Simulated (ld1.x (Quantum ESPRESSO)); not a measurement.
**Yb: generating and testing a PAW potential**

Task: generate the file, and judge it by its errors in other configurations, its logarithmic derivatives, its ghosts and its cutoff.

The numbers are computed with ld1.x (Quantum ESPRESSO) 7.5 (LDA (PW92), scalar-relativistic, spin-unpolarised reference atom).

### Step 1. The atom and the settings

The settings as typed:

| Property | Result |
| --- | --- |
| element | ytterbium (Yb, Z = 70) |
| type | PAW |
| frozen core | [Kr] 4d10 |
| valence charge | 24 |
| reference configuration | 4f14 5s2 5p6 5d0 6s2 6p0 |
| partial waves | 5s (bound): rcut 1.75, rcutus 1.95 bohr; 6s (bound): rcut 1.75, rcutus 1.95 bohr; 5p (bound): rcut 1.95, rcutus 2.40 bohr; 6p (bound, empty): rcut 1.95, rcutus 2.40 bohr; 5d (bound, empty): rcut 2.50, rcutus 3.25 bohr; 5d channel at 0.7 Ry: rcut 2.50, rcutus 3.25 bohr; 4f (bound): rcut 0.55, rcutus 0.70 bohr; 4f channel at 1.7 Ry: rcut 0.55, rcutus 0.70 bohr |
| local potential | all-electron potential smoothed inside 3.10 bohr (lloc = -1) |
| core correction | Bessel-smoothed model core, default radius (core density twice the valence density) |
| augmentation charge | BESSEL, radius 0.45 bohr |

The outer shells as boxes (Hund's rule for the drawing; the calculation is spin-unpolarised):

```
[Kr] core
4d [↑↓][↑↓][↑↓][↑↓][↑↓]
4f [↑↓][↑↓][↑↓][↑↓][↑↓][↑↓][↑↓]
5s [↑↓]
5p [↑↓][↑↓][↑↓]
5d [  ][  ][  ][  ][  ]
6s [↑↓]
6p [  ][  ][  ]
```

The nodes and maxima of the atom's own shells, from an earlier all-electron run, set the scale for the radii.

All-electron outer shells of the reference configuration (LDA (PW92), scalar-relativistic, ld1.x):

| shell | level (eV) | outermost node (bohr) | outermost maximum (bohr) |
| --- | --- | --- | --- |
| 4p | -337.61 | 0.26 | 0.48 |
| 4d | -177.78 | 0.24 | 0.49 |
| 5s | -55.10 | 0.58 | 1.07 |
| 5p | -27.59 | 0.62 | 1.24 |
| 6s | -4.08 | 1.46 | 3.20 |
| 4f | -3.24 | – | 0.49 |
| 6p | -1.16 | 1.81 | 4.66 |
| 5d | -0.83 | 0.70 | 2.12 |

### Step 2. Generation

Contents of Yb.in:

```
 &input
   title='Yb', zed=70., rel=1, dft='PW', iswitch=3,
   config='[Xe] 4f14 5d0 6s2 6p0',
   nld=4, rlderiv=3.55, eminld=-6.0, emaxld=5.0, deld=0.02
 /
 &inputp
   pseudotype=3, lpaw=.true., tm=.true., lloc=-1, rcloc=3.10,
   nlcc=.true., new_core_ps=.true.,
   which_augfun='BESSEL', rmatch_augfun=0.45,
   file_pseudopw='Yb.UPF', file_wfcaegen='ae.wfc', file_wfcncgen='nc.wfc', file_beta='beta', file_chi='chi', file_wfcusgen='us.wfc'
 /
8
5S  1  0   2.00   0.00  1.75  1.95  0.0
6S  2  0   2.00   0.00  1.75  1.95  0.0
5P  2  1   6.00   0.00  1.95  2.40  0.0
6P  3  1   0.00   0.00  1.95  2.40  0.0
5D  3  2   0.00   0.00  2.50  3.25  0.0
5D  3  2   0.00   0.70  2.50  3.25  0.0
4F  4  3  14.00   0.00  0.55  0.70  0.0
4F  4  3   0.00   1.70  0.55  0.70  0.0
 &test
   configts(1)='4f14 5s2 5p6 5d0 6s2 6p0'
 /
```

Launch:

```bash
$ ld1.x < Yb.in > Yb.out
```

Output in Yb.out (without the banner and most projector matrices):

```text
     Program LD1 v.7.5
     --------------------------- All-electron run ----------------------------

     Yb
     scalar relativistic calculation

     atomic number is 70.00
     dft =PW   lsd =0 sic =0 latt =0  beta=0.20 tr2=1.0E-14
     Exchange-correlation= PW
                           (   1   4   0   0   0   0   0)
     mesh =1269 r(mesh) =  99.63413 a.u. xmin = -7.00 dx = 0.01250
     1 Ry =  13.60569312 eV, c = 137.03599908

     n l     nl                  e(Ry)          e(Ha)          e(eV)
     1 0     1S 1( 2.00)     -4497.5236     -2248.7618    -61191.9253
     2 0     2S 1( 2.00)      -762.0749      -381.0374    -10368.5572
     2 1     2P 1( 6.00)      -671.8919      -335.9460     -9141.5555
     3 0     3S 1( 2.00)      -171.7298       -85.8649     -2336.5028
     3 1     3P 1( 6.00)      -144.5492       -72.2746     -1966.6917
     4 0     4S 1( 2.00)       -33.7396       -16.8698      -459.0508
     4 1     4P 1( 6.00)       -24.8136       -12.4068      -337.6056
     3 2     3D 1(10.00)      -111.4019       -55.7009     -1515.6996
     5 0     5S 1( 2.00)        -4.0499        -2.0250       -55.1017
     5 1     5P 1( 6.00)        -2.0275        -1.0137       -27.5850
     4 2     4D 1(10.00)       -13.0666        -6.5333      -177.7806
     4 3     4F 1(14.00)        -0.2383        -0.1192        -3.2424
     5 2     5D 1( 0.00)        -0.0607        -0.0304        -0.8263
     6 0     6S 1( 2.00)        -0.2998        -0.1499        -4.0786
     6 1     6P 1( 0.00)        -0.0849        -0.0424        -1.1551

     final scf error:  6.4E-15 reached in  34 iterations

     Etot =  -28102.347740 Ry,  -14051.173870 Ha, -382351.919382 eV

     Ekin =   30621.671513 Ry,   15310.835757 Ha,  416629.065524 eV
     Encl =  -69197.461591 Ry,  -34598.730795 Ha, -941479.427292 eV
     Eh   =   11041.732869 Ry,    5520.866435 Ha,  150230.428963 eV
     Exc  =    -568.290531 Ry,    -284.145266 Ha,   -7731.986576 eV

     normalization and overlap integrals

     s(1S/1S) =  1.000000  <r> =   0.0197  <r2> =    0.0005  r(max) =   0.0125
     s(2S/2S) =  1.000000  <r> =   0.0834  <r2> =    0.0082  r(max) =   0.0708
     s(2P/2P) =  1.000000  <r> =   0.0742  <r2> =    0.0067  r(max) =   0.0572
     s(3S/3S) =  1.000000  <r> =   0.2169  <r2> =    0.0538  r(max) =   0.1997
     s(3P/3P) =  1.000000  <r> =   0.2164  <r2> =    0.0543  r(max) =   0.1972
     s(4S/4S) =  1.000000  <r> =   0.4881  <r2> =    0.2691  r(max) =   0.4557
     s(4P/4P) =  1.000000  <r> =   0.5185  <r2> =    0.3061  r(max) =   0.4790
     s(3D/3D) =  1.000000  <r> =   0.1962  <r2> =    0.0451  r(max) =   0.1595
     s(5S/5S) =  1.000000  <r> =   1.2076  <r2> =    1.6459  r(max) =   1.0661
     s(5P/5P) =  1.000000  <r> =   1.4523  <r2> =    2.4136  r(max) =   1.2386
     s(4D/4D) =  1.000000  <r> =   0.5603  <r2> =    0.3648  r(max) =   0.4912
     s(4F/4F) =  1.000001  <r> =   0.7910  <r2> =    0.8855  r(max) =   0.4851
     s(5D/5D) =  1.000000  <r> =   3.7019  <r2> =   18.1484  r(max) =   2.1202
     s(6S/6S) =  1.000000  <r> =   3.8712  <r2> =   17.1430  r(max) =   3.2027
     s(6P/6P) =  1.000000  <r> =   5.7226  <r2> =   37.9885  r(max) =   4.6600

     ------------------------ End of All-electron run ------------------------

     --------------------- Generating PAW atomic setup --------------------

      Generating local potential from pseudized AE potential:
      Matching radius rcloc =   3.1000

      Local pseudo, rcloc= 3.085 Estimated cut-off energy=     2.55 Ry

      Computing core charge for nlcc:

       r > 0.60 : true rho core
      Core charge pseudized with two Bessel functions
      Integrated core pseudo-charge :  26.32
      Wfc-us  5S rcutus= 1.967  Estimated cut-off energy=    14.23 Ry
      Wfc-us  6S rcutus= 1.967  Estimated cut-off energy=    28.71 Ry
      Wfc-us  5P rcutus= 2.402  Estimated cut-off energy=    14.82 Ry
      Wfc-us  6P rcutus= 2.402  Estimated cut-off energy=    27.61 Ry
      Wfc-us  5D rcutus= 3.243  Estimated cut-off energy=    10.74 Ry
      Wfc-us  5D rcutus= 3.243  Estimated cut-off energy=    18.50 Ry
      Wfc-us  4F rcutus= 0.706  Estimated cut-off energy=   311.86 Ry
      Wfc-us  4F rcutus= 0.706  Estimated cut-off energy=   319.82 Ry

     Required augmentation: BESSEL   radius:    0.450000
     Suggested rho cutoff for augmentation: 763.43 Ry

     Estimated PAW energy = -994.300830 Ryd

     The PAW screened D coefficients
    -2.34431    -0.33018     0.00000     0.00000     0.00000     0.00000
     0.00000     0.00000
    -0.33018    -0.30187     0.00000     0.00000     0.00000     0.00000
     0.00000     0.00000
     0.00000     0.00000    -2.07628    -0.42472     0.00000     0.00000
     0.00000     0.00000
     0.00000     0.00000    -0.42472    -0.37858     0.00000     0.00000
     0.00000     0.00000
     0.00000     0.00000     0.00000     0.00000    -0.18827    -0.16826
     0.00000     0.00000
     0.00000     0.00000     0.00000     0.00000    -0.16826    -0.31732
     0.00000     0.00000
     0.00000     0.00000     0.00000     0.00000     0.00000     0.00000
   -26.21302   -16.12336
     0.00000     0.00000     0.00000     0.00000     0.00000     0.00000
   -16.12336   -11.13426

     The PAW descreened D coefficients (US)
   -10.12495    -5.26717     0.00000     0.00000     0.00000     0.00000
     0.00000     0.00000
    -5.26717    -2.74146     0.00000     0.00000     0.00000     0.00000
     0.00000     0.00000
     0.00000     0.00000     4.22753    -3.33465     0.00000     0.00000
     0.00000     0.00000
     0.00000     0.00000    -3.33465    -2.68315     0.00000     0.00000
     0.00000     0.00000
     0.00000     0.00000     0.00000     0.00000     4.04932     1.85406
     0.00000     0.00000
     0.00000     0.00000     0.00000     0.00000     1.85406    -0.44413
     0.00000     0.00000
     0.00000     0.00000     0.00000     0.00000     0.00000     0.00000
   -23.73537   -14.44663
     0.00000     0.00000     0.00000     0.00000     0.00000     0.00000
   -14.44663    -9.94919

     ------------------- End of pseudopotential generation -------------------

     [... the all-electron block is printed once more ...]


     Computing logarithmic derivative in   3.56183
     Computing logarithmic derivative in   3.56183
     Computing the partial wave expansion
     R is outside the sphere for l=    0 j= 0.00
     R is outside the sphere for l=    0 j= 0.00
     R is outside the sphere for l=    1 j= 0.00
     R is outside the sphere for l=    1 j= 0.00
     R is outside the sphere for l=    2 j= 0.00
     R is outside the sphere for l=    2 j= 0.00
     R is outside the sphere for l=    3 j= 0.00
     R is outside the sphere for l=    3 j= 0.00

     ---------------------- Testing the pseudopotential ----------------------

     Yb
     scalar relativistic calculation

     atomic number is 70.00   valence charge is 24.00
     dft = SLA  PW   NOGX NOGC   lsd =0 sic =0 latt =0  beta=0.20 tr2=1.0E-14
     mesh =1269 r(mesh) =  99.63413 xmin = -7.00 dx = 0.01250

     n l     nl             e AE (Ry)        e PS (Ry)    De AE-PS (Ry)
     4 3     4F   1(14.00)       -0.23831       -0.23873        0.00042
     1 0     5S   1( 2.00)       -4.04990       -4.05015        0.00025
     2 1     5P   1( 6.00)       -2.02746       -2.02778        0.00032
     3 2     5D   1( 0.00)       -0.06073       -0.06089        0.00015
     2 0     6S   1( 2.00)       -0.29977       -0.29984        0.00008
     3 1     6P   1( 0.00)       -0.08490       -0.08495        0.00005

     eps = 7.6E-15  iter = 23

     Etot =  -28102.347740 Ry,  -14051.173870 Ha, -382351.919382 eV
     Etotps =  -994.300835 Ry,    -497.150417 Ha,  -13528.152032 eV

     Ekin =     894.543800 Ry,     447.271900 Ha,   12170.888427 eV
     Encl =   -1800.573181 Ry,    -900.286591 Ha,  -24498.046150 eV
     Ehrt =     480.018293 Ry,     240.009146 Ha,    6530.981581 eV
     Ecxc =    -568.289746 Ry,    -284.144873 Ha,   -7731.975890 eV
     (Ecc =    -108.975327 Ry,     -54.487663 Ha,   -1482.684854 eV)

     ---------------------- End of pseudopotential test ----------------------
```

Run time: 3.6 s. Hardware: 1 thread of Neoverse-V1, shared host. This counts the later configuration tests of the new file too.

All-electron and pseudo partial waves u(r) = r·R(r), from the program's wave files:

| r (bohr) | 5d AE | 5d PS |
| --- | --- | --- |
| 0.163 | 0.0984 | 0.0007 |
| 0.325 | -0.1385 | 0.0054 |
| 0.488 | -0.1720 | 0.0177 |
| 0.650 | -0.0498 | 0.0397 |
| 0.813 | 0.1018 | 0.0728 |
| 0.975 | 0.2314 | 0.1161 |
| 1.138 | 0.3304 | 0.1682 |
| 1.300 | 0.4002 | 0.2254 |
| 1.463 | 0.4478 | 0.2844 |
| 1.625 | 0.4783 | 0.3406 |
| 1.788 | 0.4965 | 0.3910 |
| 1.950 | 0.5057 | 0.4320 |
| 2.113 | 0.5085 | 0.4626 |
| 2.275 | 0.5069 | 0.4819 |
| 2.438 | 0.5021 | 0.4910 |
| 2.600 | 0.4952 | 0.4916 |
| 2.763 | 0.4866 | 0.4862 |
| 2.925 | 0.4771 | 0.4774 |
| 3.088 | 0.4668 | 0.4669 |
| 3.250 | 0.4560 | 0.4560 |
| 3.413 | 0.4448 | 0.4448 |
| 3.575 | 0.4333 | 0.4333 |
| 3.738 | 0.4216 | 0.4216 |
| 3.900 | 0.4099 | 0.4099 |
| 4.063 | 0.3980 | 0.3980 |
| 4.225 | 0.3862 | 0.3862 |

(Continued in part 2 of 2.)
